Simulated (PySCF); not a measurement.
# C7H9O2−: a tour of settings, part 2 of 2

PySCF 2.14.0. Atoms count from 0. Earlier steps stand in the parts before.

### Step 5. Indirect couplings: B3LYP/6-31G in cyclohexane

What the job is given:

```
{"job": {"kind": "j", "xc": "B3LYP", "basis": "6-31G", "solvent": "cyclohexane"}, "charge": -1, "multiplicity": 1}
C      3.065816     0.682827    -0.666645
C      1.832644     0.672193    -0.185474
C      1.334559    -0.232018     0.877936
C      0.392672    -1.268307     0.224127
O      0.860131    -2.381034    -0.069121
C     -0.938590    -0.889162    -0.005754
C     -1.595868     0.288534     0.368765
C     -3.094364     0.304473     0.001329
O     -1.133982     1.283303     0.956419
H      3.366368     1.337532    -1.470881
H      3.828441     0.021747    -0.284900
H      1.080387     1.334818    -0.593482
H      2.157647    -0.765410     1.360216
H      0.755040     0.341976     1.600909
H     -1.546796    -1.642644    -0.495951
H     -3.227059     0.127731    -1.064961
H     -3.618262    -0.479137     0.547883
H     -3.527542     1.268893     0.263290
```

Level: B3LYP/6-31G indirect spin-spin coupling, non-relativistic, IEF-PCM cyclohexane.

The log of the run:

```text
coarse grid: 15360 points
cycle   1  E = -422.3091946956  dE =  1.367e+00  |g| = 1.204e+00  |ddm| = 4.257e+00
cycle   2  E = -421.4537676190  dE =  8.554e-01  |g| = 2.379e+00  |ddm| = 5.513e+00
cycle   3  E = -422.5853408678  dE = -1.132e+00  |g| = 3.537e-01  |ddm| = 4.363e+00
cycle   4  E = -422.6177870499  dE = -3.245e-02  |g| = 7.675e-02  |ddm| = 5.629e-01
cycle   5  E = -422.6189836653  dE = -1.197e-03  |g| = 3.265e-02  |ddm| = 9.257e-02
cycle   6  E = -422.6192242776  dE = -2.406e-04  |g| = 9.739e-03  |ddm| = 3.788e-02
cycle   7  E = -422.6192430882  dE = -1.881e-05  |g| = 3.384e-03  |ddm| = 1.400e-02
cycle   8  E = -422.6192453990  dE = -2.311e-06  |g| = 1.063e-03  |ddm| = 5.661e-03
final grid: 149224 points
cycle   9  E = -422.5453822000  dE = -2.304e-05  |g| = 6.352e-03  |ddm| = 3.178e-02
cycle  10  E = -422.5453722038  dE =  9.996e-06  |g| = 9.208e-03  |ddm| = 1.713e-02
cycle  11  E = -422.5453917497  dE = -1.955e-05  |g| = 2.472e-03  |ddm| = 1.265e-02
cycle  12  E = -422.5453929985  dE = -1.249e-06  |g| = 2.322e-04  |ddm| = 2.929e-03
cycle  13  E = -422.5453930079  dE = -9.399e-09  |g| = 1.296e-04  |ddm| = 3.830e-04
cycle  14  E = -422.5453930114  dE = -3.496e-09  |g| = 4.402e-05  |ddm| = 2.023e-04
cycle  15  E = -422.5453930118  dE = -4.260e-10  |g| = 1.178e-05  |ddm| = 6.432e-05
converged SCF energy = -422.5453930118

Indirect spin-spin couplings (Hz)
  i      j    bonds     total        FC       PSO       DSO        SD
  0 C    9 H    1    160.586   159.145     0.715     0.726         -
  0 C   10 H    1    161.991   160.605     0.624     0.762         -
  0 C   11 H    2     -2.527    -0.801    -1.267    -0.459         -
  0 C   12 H    3      6.630     6.896    -0.310     0.044         -
  0 C   13 H    3      9.808    10.105     0.083    -0.380         -
  1 C    9 H    2     -4.840    -2.832    -1.532    -0.476         -
  1 C   10 H    2     -6.352    -4.283    -1.622    -0.446         -
  1 C   11 H    1    163.325   162.248    -0.003     1.080         -
  1 C   12 H    2     -4.850    -4.475    -0.306    -0.068         -
  1 C   13 H    2    -10.832   -10.785    -0.082     0.034         -
  1 C   14 H    4     -0.720    -0.618     0.113    -0.215         -
  1 C   15 H    6      0.316     0.353     0.018    -0.055         -
  2 C    9 H    3      9.241     9.631     0.041    -0.430         -
  2 C   10 H    3      6.447     6.600    -0.208     0.055         -
  2 C   11 H    2      2.185     2.345    -0.087    -0.073         -
  2 C   12 H    1    151.313   149.121     1.055     1.137         -
  2 C   13 H    1    156.123   154.154     0.786     1.184         -
  2 C   14 H    3      4.221     4.468     0.142    -0.389         -
  2 C   15 H    5     -0.157    -0.061     0.078    -0.175         -
  3 C    9 H    4     -1.864    -1.774     0.087    -0.177         -
  3 C   10 H    4     -1.850    -1.817    -0.008    -0.025         -
  3 C   11 H    3      2.032     1.903    -0.072     0.201         -
  3 C   12 H    2     -6.430    -6.343    -0.227     0.141         -
  3 C   13 H    2     -6.697    -6.730    -0.209     0.242         -
  3 C   14 H    2     -2.246    -1.255    -0.973    -0.018         -
  3 C   15 H    4     -0.380    -0.335     0.078    -0.124         -
  3 C   16 H    4     -0.603    -0.561     0.075    -0.117         -
  3 C   17 H    4      1.569     1.705     0.119    -0.255         -
  4 O   12 H    3     -1.126    -1.447     0.375    -0.054         -
  4 O   13 H    3     -1.122    -1.760     0.406     0.232         -
  4 O   14 H    3      0.028    -0.858     0.902    -0.016         -
  4 O   15 H    5     -0.387    -0.441    -0.023     0.077         -
  4 O   16 H    5     -0.469    -0.521    -0.022     0.074         -
  5 C   10 H    5     -0.184    -0.086     0.093    -0.191         -
  5 C   11 H    4      0.178     0.030    -0.085     0.233         -
  5 C   12 H    3      0.998     1.194     0.157    -0.353         -
  5 C   13 H    3      0.221     0.212    -0.207     0.216         -
  5 C   14 H    1    152.364   149.664     1.431     1.270         -
  5 C   15 H    3      1.513     1.501    -0.100     0.112         -
  5 C   16 H    3      1.435     1.447    -0.085     0.072         -
  5 C   17 H    3      4.071     4.331     0.137    -0.398         -
  6 C   11 H    5      0.207     0.073    -0.170     0.304         -
  6 C   14 H    2      1.678     2.696    -0.986    -0.031         -
  6 C   15 H    2     -4.603    -4.578    -0.087     0.062         -
  6 C   16 H    2     -5.042    -5.058    -0.056     0.072         -
  6 C   17 H    2     -6.134    -5.995    -0.157     0.018         -
  7 C   13 H    5     -0.193    -0.129     0.098    -0.162         -
  7 C   14 H    3      2.940     2.798    -0.055     0.197         -
  7 C   15 H    1    141.465   139.463     1.220     0.782         -
  7 C   16 H    1    141.109   139.097     1.230     0.782         -
  7 C   17 H    1    144.772   142.838     1.154     0.780         -
  8 O   11 H    6     -0.290    -0.101     0.047    -0.236         -
  8 O   12 H    5     -0.314    -0.367    -0.061     0.114         -
  8 O   13 H    5      1.016     1.043     0.325    -0.352         -
  8 O   14 H    3     -0.210    -1.689     1.185     0.295         -
  8 O   15 H    3     -0.981    -1.492     0.290     0.220         -
  8 O   16 H    3     -0.691    -1.153     0.265     0.198         -
  8 O   17 H    3     -1.066    -1.343     0.319    -0.042         -
  9 H   10 H    2     -3.076    -1.349     1.499    -3.226         -
  9 H   11 H    3     11.645    12.372    -0.286    -0.441         -
  9 H   12 H    4     -1.393    -0.283     0.444    -1.554         -
  9 H   13 H    4     -3.321    -2.346     0.523    -1.498         -
  9 H   14 H    6     -0.530    -0.046     0.287    -0.772         -
  9 H   15 H    8     -0.203    -0.014     0.094    -0.283         -
  9 H   16 H    8     -0.369     0.014     0.249    -0.632         -
  9 H   17 H    8     -0.282    -0.004     0.166    -0.443         -
 10 H   11 H    3     16.369    18.900     0.532    -3.063         -
 10 H   12 H    4      0.207    -0.625    -0.779     1.611         -
 10 H   13 H    4     -3.559    -2.780     0.401    -1.179         -
 10 H   14 H    6     -0.585    -0.044     0.333    -0.874         -
 10 H   15 H    8     -0.365    -0.013     0.210    -0.562         -
 10 H   16 H    8     -0.390     0.005     0.260    -0.656         -
 10 H   17 H    8     -0.416    -0.003     0.260    -0.673         -
 11 H   12 H    3      9.982    11.615     0.937    -2.570         -
 11 H   13 H    3      6.124     5.868    -0.111     0.367         -
 11 H   14 H    5     -0.367     0.036     0.257    -0.660         -
 11 H   16 H    7     -0.356     0.029     0.291    -0.676         -
 12 H   13 H    2    -12.692   -11.815     0.859    -1.735         -
 12 H   14 H    4      0.166     1.170     0.659    -1.664         -
 12 H   15 H    6     -0.563     0.020     0.418    -1.001         -
 12 H   16 H    6     -0.543    -0.064     0.335    -0.814         -
 12 H   17 H    6     -0.590    -0.011     0.413    -0.993         -
 13 H   14 H    4     -0.832     0.119     0.536    -1.487         -
 13 H   15 H    6     -0.508     0.014     0.342    -0.864         -
 13 H   16 H    6     -0.198     0.101     0.158    -0.457         -
 13 H   17 H    6     -0.413    -0.028     0.219    -0.604         -
 14 H   15 H    4      0.620    -0.145    -0.567     1.331         -
 14 H   16 H    4      0.347    -0.251    -0.454     1.052         -
 14 H   17 H    4      1.097     2.023     0.597    -1.523         -
 15 H   16 H    2    -20.092   -18.976     1.199    -2.314         -
 15 H   17 H    2    -16.555   -15.216     1.057    -2.396         -
 16 H   17 H    2    -17.310   -16.016     1.072    -2.365         -
```

Wall time 14 s (1 thread of Arm Neoverse V1, shared host); peak memory 0.83 GiB.

The basis is not made for couplings: without tight functions at the nuclei these values are rough.

Beyond four bonds or across contacts, the largest of 1 Hz or more: O8–H13 1.0 Hz.

A choice of the couplings up to four bonds, sorted by the number of bonds, with means over like pairs; isotopes 13C, 1H, 17O:

```tsv
pair	bonds	J (Hz)	Fermi contact (Hz)	dihedral (°)
C1–H11	1	163.3	162.2	–
C0–H10	1	162.0	160.6	–
C0–H9	1	160.6	159.1	–
C2–H12	1	153.7	151.6	–
C5–H14	1	152.4	149.7	–
C7–H15	1	142.4	140.5	–
H15–H16	2	-18.0	-16.7	–
H12–H13	2	-12.7	-11.8	–
C1–H12	2	-7.8	-7.6	–
C3–H12	2	-6.6	-6.5	–
C1–H10	2	-6.4	-4.3	–
C6–H15	2	-5.3	-5.2	–
C1–H9	2	-4.8	-2.8	–
H9–H10	2	-3.1	-1.3	–
C0–H11	2	-2.5	-0.8	–
H10–H11	3	16.4	18.9	-179
H9–H11	3	11.6	12.4	0
C2–H9	3	9.2	9.6	178
C0–H12	3	8.2	8.5	–
H11–H12	3	8.1	8.7	–
C2–H10	3	6.4	6.6	-1
C2–H14	3	4.2	4.5	178
C7–H14	3	2.9	2.8	0
C5–H15	3	2.3	2.4	–
H9–H12	4	-2.4	-1.3	–
C3–H9	4	-1.9	-1.8	–
C3–H10	4	-1.9	-1.8	–
H10–H12	4	-1.7	-1.7	–
```

Means hide unlike values in this fixed geometry: C1–H12 from -10.8 to -4.8 Hz. They hold only if the pairs exchange fast.

The spin-dipole term was not solved, so all couplings lack that part.

The response was solved for the nuclei of H alone, so couplings that need other nuclei can be missing.

Quadrupole couplings from the field gradients of the same density:

```tsv
atom	isotope	eQq/h (MHz)	η
O4	17O	9.914	0.24
O8	17O	9.746	0.30
```

Shifts (PBE0/IGLO-II, unscaled) and these couplings together give the proton spectrum at 300 MHz below.

1H NMR δ 6.74 (ddt, J = 16.4, 11.6, 8.1 Hz, 1H), 4.61 (s, 1H), 4.58 (ddt, J = 16.4, 3.1, 1.7 Hz, 1H), 4.30 (ddt, J = 11.6, 3.1, 2.4 Hz, 1H), 3.63 (dt, J = 8.1, 2.0 Hz, 2H), 1.56 (s, 3H). The letters are first-order; like nuclei with unlike couplings give more lines.

### Step 6. NMR shieldings: OLYP/MINI

The job, as its differences from that of step 5:

```diff
@@ -1,2 +1,2 @@
-{"job": {"kind": "j", "xc": "B3LYP", "basis": "6-31G", "solvent": "cyclohexane"}, "charge": -1, "multiplicity": 1}
+{"job": {"kind": "nmr", "xc": "OLYP", "basis": "MINI", "pop": false}, "charge": -1, "multiplicity": 1}
 C      3.065816     0.682827    -0.666645
```

Method: GIAO OLYP/MINI NMR shielding, non-relativistic, gas phase.

The log of the run:

```text
coarse grid: 15360 points
cycle   1  E = -418.8978814064  dE =  1.444e+00  |g| = 7.748e-01  |ddm| = 6.717e+00
cycle   2  E = -415.7873184437  dE =  3.111e+00  |g| = 2.822e+00  |ddm| = 5.636e+00
cycle   3  E = -418.8512001884  dE = -3.064e+00  |g| = 8.292e-01  |ddm| = 5.002e+00
cycle   4  E = -419.0758686381  dE = -2.247e-01  |g| = 3.563e-01  |ddm| = 1.935e+00
cycle   5  E = -419.1138397253  dE = -3.797e-02  |g| = 1.974e-01  |ddm| = 1.003e+00
cycle   6  E = -419.1267876427  dE = -1.295e-02  |g| = 6.022e-02  |ddm| = 3.505e-01
cycle   7  E = -419.1283012991  dE = -1.514e-03  |g| = 9.725e-03  |ddm| = 1.365e-01
cycle   8  E = -419.1283156472  dE = -1.435e-05  |g| = 6.951e-03  |ddm| = 2.118e-02
cycle   9  E = -419.1283334381  dE = -1.779e-05  |g| = 8.290e-04  |ddm| = 1.273e-02
cycle  10  E = -419.1283336478  dE = -2.097e-07  |g| = 4.419e-04  |ddm| = 2.428e-03
final grid: 149224 points
cycle  11  E = -419.1595513119  dE =  6.360e-06  |g| = 1.594e-02  |ddm| = 5.081e-02
cycle  12  E = -419.1590689259  dE =  4.824e-04  |g| = 4.217e-02  |ddm| = 8.894e-02
cycle  13  E = -419.1596137879  dE = -5.449e-04  |g| = 6.717e-03  |ddm| = 7.200e-02
cycle  14  E = -419.1596258938  dE = -1.211e-05  |g| = 3.806e-03  |ddm| = 1.798e-02
cycle  15  E = -419.1596315373  dE = -5.643e-06  |g| = 4.686e-04  |ddm| = 7.467e-03
cycle  16  E = -419.1596316233  dE = -8.602e-08  |g| = 7.495e-05  |ddm| = 1.125e-03
cycle  17  E = -419.1596316248  dE = -1.437e-09  |g| = 3.361e-05  |ddm| = 1.734e-04
cycle  18  E = -419.1596316252  dE = -4.125e-10  |g| = 1.339e-05  |ddm| = 7.824e-05
converged SCF energy = -419.1596316252

GIAO shielding tensors (ppm)
atom      isotropic    diamagn.    paramagn.     s11        s22        s33       span
  0 C      129.938     247.877    -117.939     66.876    135.014    187.924    121.048
  1 C      107.444     243.659    -136.215     30.658     91.362    200.311    169.653
  2 C      173.604     235.791     -62.188    153.763    178.579    188.470     34.707
  3 C      116.840     241.065    -124.225     33.792    156.544    160.184    126.392
  4 O     -207.284     384.485    -591.770   -814.541   -182.437    375.126   1189.667
  5 C      135.921     241.596    -105.675     66.746    153.436    187.582    120.837
  6 C      115.263     239.882    -124.619     21.393    159.542    164.854    143.462
  7 C      186.562     240.719     -54.157    160.995    186.589    212.102     51.107
  8 O     -210.163     384.519    -594.682   -886.016   -210.430    465.958   1351.975
  9 H       26.353      28.326      -1.972     23.290     24.490     31.280      7.990
 10 H       26.266      29.644      -3.378     22.943     24.639     31.216      8.272
 11 H       24.766      23.765       1.002     21.144     23.979     29.175      8.031
 12 H       28.239      31.468      -3.228     24.210     27.363     33.145      8.934
 13 H       26.263      24.098       2.165     21.893     26.294     30.601      8.708
 14 H       26.038      30.338      -4.300     21.096     25.979     31.039      9.943
 15 H       28.770      26.210       2.561     24.044     27.928     34.339     10.295
 16 H       28.690      28.606       0.084     24.040     27.522     34.508     10.468
 17 H       29.447      28.604       0.843     24.795     27.560     35.984     11.189
```

Run time: 12 s. Hardware: 1 thread of Arm Neoverse V1, shared host; peak memory 0.4 GiB.

In short: δ C1 110.9, C6 103.1, C3 101.5, C0 88.4, H11 5.93, H14 4.66 ppm.

### Step 7. Run by run: electronic excitations

Excitations and ground-state properties, with basis size and wall time:

```tsv
run	lowest singlet (eV)	brightest (eV)	f	gap (eV)	α (Å³)	functions	time
HSE06/def2-SVPD	4.26	5.03	0.268	4.45	16.12	258	2 min
BHandHLYP/def2-SVPD	4.84	5.04	0.319	6.84	15.42	258	69 s
```

### Step 8. Comparing the runs: NMR shifts

Shifts (ppm) of some atoms, chosen among heavy atoms and hydrogens apart, means over like atoms, with basis size and wall time:

```tsv
run	C3	C6	C1	H11	H12	O4	O8	functions	time
PBE0/IGLO-II	186.8	184.1	153.6	6.74	3.63	446.3	438.7	252	26 s
OLYP/MINI	101.5	103.1	110.9	5.93	3.45	568.4	571.2	54	12 s
```

### Step 9. Summary of results

What follows sums up all 2 parts.

| quantity | value |
| --- | --- |
| lowest singlet (HSE06/def2-SVPD) | 4.26 eV (291 nm), f = 0.047 |
| brightest single state of those computed | state 6, 5.03 eV, f = 0.268 |
| lowest triplet | 3.21 eV |
| 13C shifts against TMS (PBE0/IGLO-II) | 186.8, 184.1, 153.6, 105.6, 95.9, 54.3, 31.6 ppm |
| 1H shifts against TMS (PBE0/IGLO-II, means over atoms taken as alike) | 6.74, 4.61, 4.58, 4.30, 3.63, 1.56 ppm |
| 17O shifts against H2O (PBE0/IGLO-II) | 446.3, 438.7 ppm |
| largest coupling of the table (B3LYP/6-31G) | 1J(C,H) C1–H11, 163.3 Hz |
| range of the lowest singlet | 4.26 to 4.84 eV |
| range of the shift of O8 | 438.7 to 571.2 ppm |
| property runs in this session | 5, of which 0 failed and 1 gave unsound results |

What this shows: Single values in the summary come from the first sound run of each kind (HSE06/def2-SVPD; PBE0/IGLO-II; B3LYP/6-31G), which need not be the best level. The first singlet state (HOMO−1→LUMO 0.60, HOMO→LUMO 0.24) lies at 4.26 eV and is weak; of the 25 states computed, the strongest absorption comes from state 6 at 5.03 eV. The lowest triplet lies 1.05 eV below the lowest singlet (triplets in Tamm-Dancoff, singlets in full TDDFT). The lowest singlet lies above −ε(HOMO); no detachment energy was computed, so the anion's states may not be bound. At PBE0/IGLO-II: The widest tensor belongs to O8: span 817 ppm, with a paramagnetic part of -510 ppm. Of the pairs tabulated at B3LYP/6-31G, C1–H11 couples most strongly (163.3 Hz; Fermi contact 162.2 Hz). Couplings across rotatable bonds belong to this one conformer; where others are populated, the observed values are averages. The lowest singlet runs from 4.26 eV (HSE06/def2-SVPD) to 4.84 eV (BHandHLYP/def2-SVPD), while the orbital gap spans 4.45 to 6.84 eV: the excitation energy moves far less from run to run than the orbital gap does. The lowest state need not be the same one in every run. The runs solved for a few states only, so the brightest column depends on that window. In ppm, O8 moves most: its shift spreads over 132.6 ppm, from 438.7 (PBE0/IGLO-II) to 571.2 (OLYP/MINI). A minimal basis is unusable for shieldings, so that end is no result. Couplings from bases without tight functions are rough.
